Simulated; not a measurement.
# A Si vacancy in beta-Si3N4, 41 atoms, charge −4, part 2 of 4

unnamed code, PAW. The steps go on from the part before.

## 3. Single point with HSE06

File in.yaml:

```yaml
crystal:
  lattice:
    - [7.624715, 0.000000, 0.000000]
    - [-3.812357, 6.603197, 0.000000]
    - [0.000000, 0.000000, 8.731299]
  atoms:
    - { symbol: Si, position: [0.173346, 0.764561, 0.084365] }
    - { symbol: Si, position: [0.179658, 0.768484, 0.416007] }
    - { symbol: Si, position: [0.173464, 0.764582, 0.747674] }
    - { symbol: Si, position: [0.231960, 0.402026, 0.088894] }
    - { symbol: Si, position: [0.231998, 0.402009, 0.743169] }
    - { symbol: Si, position: [0.589998, 0.823948, 0.083101] }
    - { symbol: Si, position: [0.583902, 0.820985, 0.415923] }
    - { symbol: Si, position: [0.590051, 0.823945, 0.748816] }
    - { symbol: Si, position: [0.831397, 0.232010, 0.256704] }
    - { symbol: Si, position: [0.831373, 0.231988, 0.575219] }
    - { symbol: Si, position: [0.826766, 0.233757, 0.915941] }
    - { symbol: Si, position: [0.760829, 0.587211, 0.250039] }
    - { symbol: Si, position: [0.760930, 0.587220, 0.581824] }
    - { symbol: Si, position: [0.766159, 0.592013, 0.915909] }
    - { symbol: Si, position: [0.402975, 0.180984, 0.249132] }
    - { symbol: Si, position: [0.403039, 0.181046, 0.582961] }
    - { symbol: Si, position: [0.399350, 0.173591, 0.916022] }
    - { symbol: N, position: [0.331077, 0.664340, 0.077381] }
    - { symbol: N, position: [0.338503, 0.685900, 0.415601] }
    - { symbol: N, position: [0.331188, 0.664326, 0.754566] }
    - { symbol: N, position: [0.667694, 0.330290, 0.245535] }
    - { symbol: N, position: [0.667741, 0.330327, 0.586450] }
    - { symbol: N, position: [0.662992, 0.331928, 0.916065] }
    - { symbol: N, position: [0.332888, 0.024792, 0.080967] }
    - { symbol: N, position: [0.322009, 0.036529, 0.416096] }
    - { symbol: N, position: [0.332946, 0.024763, 0.751132] }
    - { symbol: N, position: [0.968415, 0.301753, 0.082165] }
    - { symbol: N, position: [0.960614, 0.291919, 0.415992] }
    - { symbol: N, position: [0.968364, 0.301899, 0.749747] }
    - { symbol: N, position: [0.702563, 0.673097, 0.080492] }
    - { symbol: N, position: [0.705602, 0.674999, 0.415998] }
    - { symbol: N, position: [0.702640, 0.673134, 0.751378] }
    - { symbol: N, position: [0.673646, 0.967447, 0.245312] }
    - { symbol: N, position: [0.673444, 0.967402, 0.586546] }
    - { symbol: N, position: [0.669944, 0.969365, 0.915928] }
    - { symbol: N, position: [0.025582, 0.701960, 0.248008] }
    - { symbol: N, position: [0.025728, 0.702016, 0.583921] }
    - { symbol: N, position: [0.027420, 0.697599, 0.915955] }
    - { symbol: N, position: [0.323537, 0.342134, 0.233602] }
    - { symbol: N, position: [0.323617, 0.342131, 0.598500] }
    - { symbol: N, position: [0.289273, 0.324297, 0.916029] }
  symmetry: { detect: false }
kpoints:
  mp_grid: { grid: [1, 1, 1], shift: [0.25, 0.25, 0.25] }
hamiltonian:
  xc: hse06
total_charge: -4
scf:
  occupations: { method: fermi_dirac, width: 0.01 }
output:
  forces: true
  eigenvalues: true
  populations: true
  charged_corrections: { epsilon: 8 }
  eigenstates: { kpoints: [[0.25, 0.25, 0.25]], e_range: [-6.0, 6.0], localisation: true }
  write_density: true
  write_potential: true
  elf: true
  volumetric_format: npy
```

On the command line:

```
dft run in.yaml --threads 4 --pin off --max-ram 42750MiB --runs-dir r --events-out ev --progress --plain --backend cuda --devices 0, --max-vram 37GiB
```

Standard output:

```text
Pseudopotentials: kind: paw
Functional definition: HSE06
  parameter a = 0.25
  parameter omega = 0.11/bohr
  exchange = pbe_x - a*pbe_x_sr(omega) + a*exact_x_sr(omega)
  correlation = pbe_c
Crystal: 41 atoms, lattice volume = 439.599 Å³
Basis set: ecut = 420 eV, 8663 PW (Γ), exchange–correlation on 108×108×120 points (8 copies of the dense FFT grid, shifted against one another)
Bands: 137, of which v1, the nominal top of the filled ones, is band 96 counted from 1 (95 counted from 0)
Symmetry: 1 space group operations
k-points: 1
Non-local potential: Si, projectors of the file, l = 0: 2, l = 1: 2, l = 2: 2
Non-local potential: N, projectors of the file, l = 0: 2, l = 1: 2, l = 2: 1
PAW form: soft (Blöchl's): semilocal exchange-correlation on the pseudo side does not see the compensation charge
PAW frozen core: Si, regenerated for the run's functional, and the local potential with it (the file was generated under x = pbe(κ = 0.804, μ = 0.2195149727645171), c = pbe(β = 0.06672455060314922))
PAW frozen core: N, regenerated for the run's functional, and the local potential with it (the file was generated under x = pbe(κ = 0.804, μ = 0.2195149727645171), c = pbe(β = 0.06672455060314922))
PAW one-centre angular grid: Si, 110 points (default); XC on 64 Gauss nodes
PAW one-centre angular grid: N, 110 points (default); XC on 64 Gauss nodes
Initial density: superposition of atomic densities (neutral atoms scaled as one to the charged cell's electrons: chi_scale 0, normalization atom), corrected by the library's trained network
Initial wavefunctions: pseudopotential atomic-orbital guess
Functional: x = pbe(κ = 0.804, μ = 0.2195149727645171), c = pbe(β = 0.06672455060314922), warm-up for x = pbe(κ = 0.804, μ = 0.2195149727645171) + 0.25 (exact − pbe) at short range (hse, ω = 0.20786987370883472 Å⁻¹), c = pbe(β = 0.06672455060314922); HSE06 as pw.x's `hse` composes it (authors' and Libxc's form: `xc: wpbeh`)
SCF iter   1: F=—  HF=-20028.204411 eV  |F-HF|=—  |Δ(HF+E_count)|=         —  Δρ=2.81e-2  dr2=5.72e0  ethr=1.77e-3  ⟨swp⟩=12.0  Hψ=775  notcnv=0
preconditioner: auto → none  [insulator: Δε(μ)=4.978 eV  Ē_g=13.993 eV  σ=0.010 eV  W_gap=1.00  n_scr=96 (ndim 8)  ℏωp=24.5 eV  f_vac=0.037  D(μ)=0.00/eV (n_scr^D=0)]
SCF iter   2: F=—  HF=-20027.302749 eV  |F-HF|=—  |Δ(HF+E_count)|=   9.02e-1  Δρ=2.25e-2  dr2=3.48e0  ethr=1.77e-3  ⟨swp⟩=8.0  Hψ=485  notcnv=0
iter 3 solved again at ethr=6.59e-5 eV; its pass at ethr=1.77e-3 eV (dr2=1.26e-1 eV) is discarded
SCF iter   3: F=—  HF=-20026.552586 eV  |F-HF|=—  |Δ(HF+E_count)|=   7.50e-1  Δρ=5.01e-3  dr2=1.26e-1  ethr=6.59e-5  ⟨swp⟩=3.0  Hψ=683  notcnv=0
SCF iter   4: F=—  HF=-20026.522507 eV  |F-HF|=—  |Δ(HF+E_count)|=   3.01e-2  Δρ=2.57e-3  dr2=1.46e-2  ethr=6.54e-5  ⟨swp⟩=7.0  Hψ=368  notcnv=0  defer=1
SCF iter   5: F=-20026.521051 eV  HF=-20026.521624 eV  |F-HF|=5.73e-4  |Δ(HF+E_count)|=   8.83e-4  Δρ=6.92e-4  dr2=1.43e-3  ethr=7.60e-6  ⟨swp⟩=8.0  Hψ=373  notcnv=0  defer=1
SCF 1 stopped early in 5 iterations: F = -20026.521051 eV  dr2 = 1.43e-3
Initial density: handed on by an earlier stage of this run
Initial wavefunctions: those handed on with the density
Functional: x = pbe(κ = 0.804, μ = 0.2195149727645171) + 0.25 (exact − pbe) at short range (hse, ω = 0.20786987370883472 Å⁻¹), c = pbe(β = 0.06672455060314922); HSE06 as pw.x's `hse` composes it (authors' and Libxc's form: `xc: wpbeh`)
Exchange kernel: α = 0.2500, screened, ω = 0.2079 Å⁻¹, Wigner–Seitz truncation, v(0) = 745.9571 eV·Å³, q-mesh 1×1×1, nearest image of the exchange supercell L = 7.62 Å, pair-density grid 36×36×45, without the augmentation charges, whose exchange is taken in its separable form (sized by the pseudopotential files, 45×45×60 at the most)
Frozen-core exchange: fock
SCF iter   1: F=—  HF=-20035.764541 eV  |F-HF|=—  |Δ(HF+E_count)|=         —  Δρ=6.86e-3  dr2=1.39e-1  ethr=7.46e-6  ⟨swp⟩=10.0  Hψ=710  notcnv=0
preconditioner: auto → none  [insulator: Δε(μ)=5.631 eV  Ē_g=16.209 eV  σ=0.010 eV  W_gap=1.00  n_scr=96 (ndim 8)  ℏωp=24.5 eV  f_vac=0.031  D(μ)=0.00/eV (n_scr^D=0)]
SCF iter   2: F=—  HF=-20035.715564 eV  |F-HF|=—  |Δ(HF+E_count)|=   4.90e-2  Δρ=3.32e-3  dr2=2.62e-2  ethr=7.46e-6  ⟨swp⟩=5.0  Hψ=471  notcnv=0
SCF iter   3: F=—  HF=-20035.775886 eV  |F-HF|=—  |Δ(HF+E_count)|=   6.03e-2  Δρ=1.34e-3  dr2=1.02e-2  ethr=7.46e-6  ⟨swp⟩=6.0  Hψ=431  notcnv=0
SCF iter   4: F=—  HF=-20035.773296 eV  |F-HF|=—  |Δ(HF+E_count)|=   2.59e-3  Δρ=4.28e-4  dr2=1.78e-3  ethr=5.15e-6  ⟨swp⟩=4.0  Hψ=400  notcnv=0
SCF iter   5: F=—  HF=-20035.772870 eV  |F-HF|=—  |Δ(HF+E_count)|=   4.25e-4  Δρ=1.00e-4  dr2=1.28e-4  ethr=7.88e-7  ⟨swp⟩=4.0  Hψ=322  notcnv=0
SCF iter   6: F=—  HF=-20035.773703 eV  |F-HF|=—  |Δ(HF+E_count)|=   8.32e-4  Δρ=1.56e-4  dr2=1.21e-4  ethr=1.39e-8  ⟨swp⟩=6.0  Hψ=488  notcnv=0
SCF iter   7: F=-20035.773668 eV  HF=-20035.773668 eV  |F-HF|=6.18e-7  |Δ(HF+E_count)|=   3.43e-5  Δρ=1.19e-5  dr2=3.46e-6  ethr=1.39e-8  ⟨swp⟩=4.0  Hψ=333  notcnv=0
SCF 2 stopped early in 7 iterations: F = -20035.773668 eV  dr2 = 3.46e-6
  Residual-converged pass: ⟨swp⟩=4.0  Hψ=397  notcnv=0  max |occ|·‖R‖ = 3.9e-6 eV (tolerance 6.7e-6 eV)  dr2=3.46e-6  dr2_onsite=5.15e-8  max |Δocc| = 0.0e0
hybrid outer 1: dexx = +7.122e-2 eV, tail = 3.80e-5 eV
SCF iter   1: F=—  HF=-20035.772805 eV  |F-HF|=—  |Δ(HF+E_count)|=         —  Δρ=2.11e-5  dr2=1.46e-6  ethr=9.89e-8  ⟨swp⟩=8.0  Hψ=374  notcnv=0
preconditioner: auto → none  [insulator: Δε(μ)=5.540 eV  Ē_g=16.209 eV  σ=0.010 eV  W_gap=1.00  n_scr=96 (ndim 8)  ℏωp=24.5 eV  f_vac=0.033  D(μ)=0.00/eV (n_scr^D=0)]
SCF iter   2: F=—  HF=-20035.772805 eV  |F-HF|=—  |Δ(HF+E_count)|=   2.27e-8  Δρ=8.58e-6  dr2=1.22e-7  ethr=5.77e-10  ⟨swp⟩=3.0  Hψ=308  notcnv=0
SCF iter   3: F=—  HF=-20035.772806 eV  |F-HF|=—  |Δ(HF+E_count)|=   3.46e-7  Δρ=3.98e-6  dr2=6.14e-8  ethr=4.41e-11  ⟨swp⟩=9.0  Hψ=442  notcnv=0
SCF iter   4: F=-20035.772806 eV  HF=-20035.772806 eV  |F-HF|=4.85e-9  |Δ(HF+E_count)|=   8.05e-9  Δρ=1.06e-6  dr2=5.67e-9  ethr=3.08e-11  ⟨swp⟩=3.0  Hψ=296  notcnv=0
SCF 3 converged in 4 iterations: F = -20035.772806 eV  dr2 = 5.67e-9
  Residual-converged pass: ⟨swp⟩=3.0  Hψ=306  notcnv=0  max |occ|·‖R‖ = 1.5e-6 eV (tolerance 2.0e-6 eV)  dr2=5.92e-9  dr2_onsite=4.10e-10  max |Δocc| = 0.0e0
[... from here the SCF cycle lines were not kept, up to the last twenty ...]
hybrid outer 2: dexx = +3.646e-7 eV, tail = 1.55e-8 eV, Δε = 8.23e-4 eV (about 1.88e-5 eV left of the loop's levels), ΔF = 2.45e-3 eV/Å (tail 2.61e-4)
NSCF: frozen V_eff on 1 k-points
hybrid SCF converged: 2 outer / 11 inner (+5 warm-up), last move |dexx| = 3.65e-7 eV, tail = 1.55e-8 eV
Stability not checked: this state was not tested for a lower state beside it, because the functional holds exact exchange (a hybrid, or Hartree-Fock), whose exchange loop this test does not read (fock_operator; see scf.lower_state_search)
Free energy (F): -20035.772806 eV
Harris-Foulkes:  -20035.772806 eV  (|F-HF|=4.85e-9)
Internal energy: -20035.772806 eV  (E = F + TS)
E sigma→0 (E₀):  -20035.772806 eV
Fermi energy:    10.200893 eV
--- Per-component energies (eV) ---
  E_band       = -160.866453
  E_kinetic    = 4078.915323
  E_local      = -6624.501785  (includes V_loc(G=0)·N_el)
  E_nonlocal   = 1491.074518
  E_hartree    = 2222.439658
  E_xc         = -1992.766951
  E_vxc        = -2198.494440  (∫ρ·V_xc dr)
  E_exx        = -448.784769  (= α·E_x^exact, valence–valence)
  E_paw        = -11821.693691  (= ΣΔE_a)
  E_vpaw       = -455.173728  (= ΣTr[D̂ρ^β])
  E_aug_tail   = 0.002493  (compensation charges beyond the density's cutoff)
  E_ewald      = -6938.921101
  E_core_change = -1.536498  (= ΣΔE_core)
  E_smearing   = -0.000000  (= −TS)
  E_closure    = -0.000004  (closes the sum)
  E_deformation_potential = -62.858841  (in the stress; not in F)
  Σ components = -20035.772806   (vs F -20035.772806, Δ=0.00e0)
--- Forces (eV/Å), atoms counted from 1 ---
  atom   1  Si     0.02043432     0.05613668    -0.00255954
  atom   2  Si     0.17559598     0.01501879    -0.00311913
  atom   3  Si     0.01575553     0.05557013    -0.00011948
  atom   4  Si     0.12671532    -0.05544868     0.15186446
  atom   5  Si     0.12330696    -0.05515694    -0.15419612
  atom   6  Si     0.02288622    -0.01095423     0.04578644
  atom   7  Si    -0.10794871    -0.14013183    -0.00177636
  atom   8  Si     0.02684267    -0.01168324    -0.04679552
  atom   9  Si     0.05557102    -0.01835978     0.12661361
  atom  10  Si     0.05248880    -0.01430105    -0.12755934
  atom  11  Si    -0.00302073    -0.04360668     0.00292266
  atom  12  Si     0.05082167     0.02954011     0.02506307
  atom  13  Si     0.04951744     0.03383951    -0.02319844
  atom  14  Si     0.02288381     0.03336710     0.00200701
  atom  15  Si    -0.17408660     0.17629900     0.00153365
  atom  16  Si    -0.17422070     0.16782150     0.00007042
  atom  17  Si    -0.02411555    -0.01588201     0.00337102
  atom  18  N     -0.02688995     0.06448338     0.03263343
  atom  19  N     -0.07580136     0.44935003     0.00607487
  atom  20  N     -0.03164527     0.06711572    -0.03166159
  atom  21  N     -0.01481033     0.05688092     0.02561347
  atom  22  N     -0.01286965     0.05562121    -0.02632407
  atom  23  N      0.00670562     0.05445790    -0.00244363
  atom  24  N     -0.06397825     0.01719710    -0.03152734
  atom  25  N      0.01384287     0.04882051    -0.00457665
  atom  26  N     -0.06459699     0.02219361     0.02738262
  atom  27  N     -0.03297157    -0.05908782    -0.04098544
  atom  28  N     -0.44073732    -0.22462817    -0.00003496
  atom  29  N     -0.02460522    -0.06083656     0.04214190
  atom  30  N      0.05881666    -0.02369792    -0.02454748
  atom  31  N      0.07372641    -0.07238768    -0.00596000
  atom  32  N      0.05794693    -0.02437052     0.02756960
  atom  33  N     -0.00309122    -0.05715286    -0.02194302
  atom  34  N     -0.00353134    -0.05547995     0.02378587
  atom  35  N      0.02284844    -0.04591335     0.00255965
  atom  36  N      0.06082585     0.02221831    -0.04517606
  atom  37  N      0.06130735     0.01731865     0.04707521
  atom  38  N      0.01875903     0.02650631     0.00287606
  atom  39  N      0.07253463    -0.22299287    -0.37653051
  atom  40  N      0.06801544    -0.22345299     0.37799180
  atom  41  N      0.02072667    -0.03431399    -0.00398010
  max |Σ_I F_I| component: 8.26e-5 eV/Å
--- Charged-cell corrections in eV (Makov–Payne, q = -4.000 e, ε = 8.000) ---
  F (periodic)     = -20035.772806  (uncorrected; the corrections below are reported, never added to it)
  E_corr1          = +5.336599  (monopole, q²α_M/2εL)
  F Makov-Payne    = -20030.436206  (F + E_corr1; no measured alignment; for a localised charge, not one spread in a band: unchecked)
--- Band table (eV) ---
  k-point 0: bands = ["-12.7724", "-12.2819", "-11.9959", "-11.8909", "-11.4658", "-11.0665", "-10.9955", "-10.8644", "-10.5573", "-10.4751", "-10.2971", "-10.0250", "-9.8712", "-9.8006", "-9.7051", "-9.5186", "-9.4504", "-9.3541", "-9.2741", "-9.1720", "-8.1964", "-7.9982", "-7.8722", "-7.6075", "-3.6751", "-3.0946", "-3.0325", "-2.8126", "-2.6157", "-2.3244", "-2.0839", "-1.9692", "-1.8811", "-1.6567", "-1.4739", "-0.8629", "-0.7304", "-0.5417", "-0.3986", "-0.3243", "-0.0744", "0.0903", "0.2281", "0.3875", "0.4541", "0.5772", "0.8231", "0.8808", "1.0781", "1.2385", "1.3370", "1.4025", "1.5369", "1.5925", "1.6649", "1.8362", "1.8590", "1.9130", "2.0975", "2.1747", "2.3187", "2.5571", "2.6180", "2.7285", "2.7942", "3.0825", "3.1644", "3.2434", "3.4040", "3.4471", "3.5652", "3.6564", "3.9242", "4.0303", "4.1066", "4.3728", "4.5110", "4.5970", "4.7194", "4.8153", "4.9386", "5.0366", "5.1231", "5.2672", "5.3555", "5.5340", "5.6555", "5.7705", "6.0134", "6.4133", "6.4976", "6.6302", "6.8091", "7.1217", "7.2017", "7.4312", "12.9706", "13.0520", "13.1893", "13.3114", "13.4412", "13.5215", "13.7105", "13.9419", "14.0173", "14.1092", "14.2443", "14.3270", "14.3778", "14.5275", "14.5820", "14.7303", "14.8715", "15.0129", "15.1585", "15.3527", "15.4443", "15.5288", "15.5998", "15.6492", "15.7914", "15.8893", "16.0948", "16.2759", "16.2946", "16.4552", "16.5704", "16.6715", "16.7582", "16.9974", "17.0768", "17.2093", "17.2794", "17.3395", "17.5154", "17.5563", "17.7738"]
--- Löwdin populations: 41 sites ---
  site symbol       q [e]
     0     Si      2.5727
     1     Si      2.6132
     2     Si      2.5729
     3     Si      2.5841
     4     Si      2.5845
     5     Si      2.5596
     6     Si      2.5871
     7     Si      2.5597
     8     Si      2.6034
     9     Si      2.6038
    10     Si      2.5763
    11     Si      2.5644
    12     Si      2.5643
    13     Si      2.5681
    14     Si      2.5931
    15     Si      2.5929
    16     Si      2.5664
    17      N      6.0396
    18      N      6.0655
    19      N      6.0398
    20      N      6.0552
    21      N      6.0553
    22      N      6.0385
    23      N      6.0429
    24      N      6.0447
    25      N      6.0432
    26      N      6.0457
    27      N      6.0462
    28      N      6.0453
    29      N      6.0318
    30      N      6.0214
    31      N      6.0320
    32      N      6.0487
    33      N      6.0487
    34      N      6.0398
    35      N      6.0326
    36      N      6.0325
    37      N      6.0381
    38      N      6.0730
    39      N      6.0742
    40      N      6.0616
  spilling = 0.015819 (of n_electrons = 192.000000)
```

It took 21 s on 1 × NVIDIA H100 80GB HBM3 with 4 threads of AMD EPYC 7R13, shared host; peak host memory 1.7 GiB.

Spacing of the frontier levels at the single k point (¼, ¼, ¼): 5.54 eV (7.431 to 12.971 eV). This point lies off Γ, so the spacing can exceed the gap by much.

The states next to the gap (eigenstates.tsv), from the top filled level:

```
level (eV)  spin  filling  atoms sharing it  main element  its share  largest atom
     -0.31  both     2.00               6.5             N       0.88    N28 (0.29)
     -0.23  both     2.00               5.3             N       0.87    N19 (0.39)
      0.00  both     2.00               6.0             N       0.89    N19 (0.33)
      5.54  both     0.00              29.4            Si       0.50             –
      5.62  both     0.00              27.4            Si       0.50             –
      5.76  both     0.00              28.8            Si       0.52             –
      5.88  both     0.00              29.9            Si       0.52             –
      6.01  both     0.00              33.8             N       0.50             –
```

On these atoms HSE06 leaves forces up to 0.49 eV/Å (on N28), as they were relaxed at another level of theory (and may have been on other k points).

Density in a lattice plane of the grid's cell (edges 7.62 and 7.62 Å, at 0.416 of the third edge), which holds Si and N.

Values in e/Å³, 12 rows by 12 columns:
```
0.02 0.07 0.41 1.22 0.61 0.16 0.16 0.25 0.28 0.15 0.06 0.02
0.05 0.17 0.28 0.31 0.46 0.55 0.51 0.07 0.31 0.38 0.23 0.07
0.14 0.29 0.07 0.79 2.33 2.26 0.64 0.34 1.29 2.34 0.65 0.10
0.19 0.25 0.39 1.78 3.66 1.42 0.29 0.71 3.45 3.01 0.41 0.10
0.10 0.11 0.26 0.92 0.86 0.18 0.11 0.62 1.59 0.60 0.12 0.07
0.08 0.09 0.09 0.11 0.06 0.03 0.06 0.17 0.20 0.11 0.05 0.05
0.64 0.37 0.07 0.03 0.04 0.04 0.04 0.06 0.09 0.08 0.07 0.23
3.36 0.61 0.06 0.04 0.06 0.06 0.05 0.08 0.10 0.09 0.28 1.90
1.98 0.18 0.03 0.04 0.08 0.12 0.11 0.08 0.08 0.16 0.85 3.19
0.20 0.03 0.02 0.10 0.49 0.61 0.19 0.06 0.06 0.20 0.54 0.67
0.02 0.01 0.08 0.79 3.18 1.46 0.16 0.04 0.08 0.12 0.13 0.08
0.01 0.03 0.27 2.45 3.34 0.55 0.07 0.10 0.18 0.13 0.05 0.02
```
Columns run along the first of these edges and rows up along the second, over one cell in 12 and 12 even steps from the bottom left corner. Atoms in the plane (fractional): Si at (0.18, 0.77), Si at (0.58, 0.82), N at (0.34, 0.69), N at (0.32, 0.04), N at (0.96, 0.29), N at (0.71, 0.67).

ELF in the same plane.

Values, 12 rows by 12 columns:
```
0.01 0.12 0.70 0.90 0.65 0.13 0.21 0.17 0.19 0.15 0.10 0.07
0.03 0.16 0.22 0.22 0.48 0.67 0.57 0.30 0.25 0.65 0.70 0.20
0.11 0.19 0.28 0.72 0.73 0.80 0.64 0.33 0.89 0.79 0.80 0.09
0.18 0.19 0.44 0.84 0.22 0.82 0.29 0.79 0.40 0.54 0.55 0.05
0.09 0.10 0.53 0.85 0.85 0.38 0.12 0.79 0.78 0.64 0.12 0.04
0.12 0.09 0.07 0.36 0.09 0.01 0.06 0.43 0.27 0.08 0.03 0.03
0.82 0.74 0.09 0.01 0.02 0.03 0.02 0.03 0.05 0.05 0.05 0.53
0.55 0.84 0.08 0.02 0.04 0.03 0.03 0.05 0.07 0.05 0.40 0.72
0.84 0.64 0.01 0.02 0.05 0.13 0.08 0.05 0.05 0.19 0.74 0.42
0.72 0.09 0.01 0.16 0.61 0.66 0.27 0.03 0.05 0.40 0.67 0.76
0.11 0.01 0.32 0.82 0.46 0.79 0.43 0.02 0.05 0.08 0.15 0.25
0.00 0.11 0.71 0.75 0.52 0.75 0.06 0.09 0.16 0.09 0.03 0.01
```
Columns run along the first of these edges and rows up along the second, over one cell in 12 and 12 even steps from the bottom left corner. Atoms in the plane (fractional): Si at (0.18, 0.77), Si at (0.58, 0.82), N at (0.34, 0.69), N at (0.32, 0.04), N at (0.96, 0.29), N at (0.71, 0.67).

Both are smooth fields of the valence electrons: close to the nuclei they are not physical.

The highest ELF values outside the cores: 0.91 on the N–Si line, 0.8 Å from N; 0.89 on the Si–N line, 0.9 Å from Si; 0.88 beside N, off the lines to its neighbours, 0.7 Å from N.

(Continued in part 3 of 4.)
